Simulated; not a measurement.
This script makes vertical energies of changing the electron count of C2H6AlClSn, SMILES [Cl][SnH2][CH]1[CH2][AlH]1 with the DFT code, driven from Python.

Script `ip.py`:
```python
# -*- coding: utf-8 -*-
"""Vertical ionisation energy and electron affinity of C2H6AlClSn."""

import dft

BASIS = "def2-SVPD"
LEVEL = "mp2"


def energy(molecule, charge=0, unpaired=0):
    calc = (
        molecule.calculation()
        .basis(gaussian=BASIS)
        .correlation(LEVEL)
    )
    if charge:
        calc = calc.charge(charge)
    if unpaired:
        calc = calc.spin("collinear", total=unpaired)
    return calc.run(threads=1, pin="off").report["free_energy_ev"]

geometry = (
    dft.Crystal.molecule()
    .atom("Cl", (-2.6911, -0.6355, 0.4913))
    .atom("Sn", (-1.2592, 1.0949, -0.2271))
    .atom("C", (0.7341, 0.3717, -0.2212))
    .atom("C", (0.981, -1.0827, -0.6076))
    .atom("Al", (1.1633, -0.808, 1.3303))
    .atom("H", (-1.6724, 1.6085, -1.854))
    .atom("H", (-1.3547, 2.4725, 0.8566))
    .atom("H", (1.6231, 1.0452, -0.5751))
    .atom("H", (1.8315, -1.2975, -1.141))
    .atom("H", (-0.0361, -1.589, -0.8819))
    .atom("H", (0.7459, -1.237, 2.8504))
)

# delta-SCF style differences, no relaxation
parent = energy(geometry, 0, 0)
cation = energy(geometry, 1, 1)
print(f"E(N)   = {parent:.5f} eV")
print(f"E(N-1) = {cation:.5f} eV  (1 unpaired)")
print(f"vertical ionisation energy {cation - parent:.3f} eV")
anion = energy(geometry, -1, 1)
print(f"E(N+1) = {anion:.5f} eV  (1 unpaired)")
print(f"vertical electron affinity {parent - anion:.3f} eV" + ("" if anion < parent else " (unbound in this basis)"))
print(f"fundamental gap IP - EA = {cation + anion - 2 * parent:.3f} eV")
```

What does it cost to change the electron count at this fixed geometry?

At this unrelaxed geometry removing an electron costs 7.31 eV and adding one releases 0.70 eV.

What the script printed:

```console
$ python ip.py
E(N)   = -27055.72405 eV
E(N-1) = -27048.40978 eV  (1 unpaired)
vertical ionisation energy 7.314 eV
E(N+1) = -27056.42690 eV  (1 unpaired)
vertical electron affinity 0.703 eV
fundamental gap IP - EA = 6.611 eV
```

Reading the output:
- Total energies depend on the basis set; only differences at equal settings carry meaning.
- The geometry is a force-field or estimated start, not a minimum of this method, and the basis set is short of its limit. All parts are taken at fixed geometry, without zero-point energy. At an unrelaxed start these energies can be a whole eV from those at the minimum, and a small affinity can change sign.
- def2 sets replace the cores of elements past krypton by effective core potentials.
- Timing: 67 s on 1 thread of Arm Neoverse N1, on a shared host, peak memory 0.65 GiB.
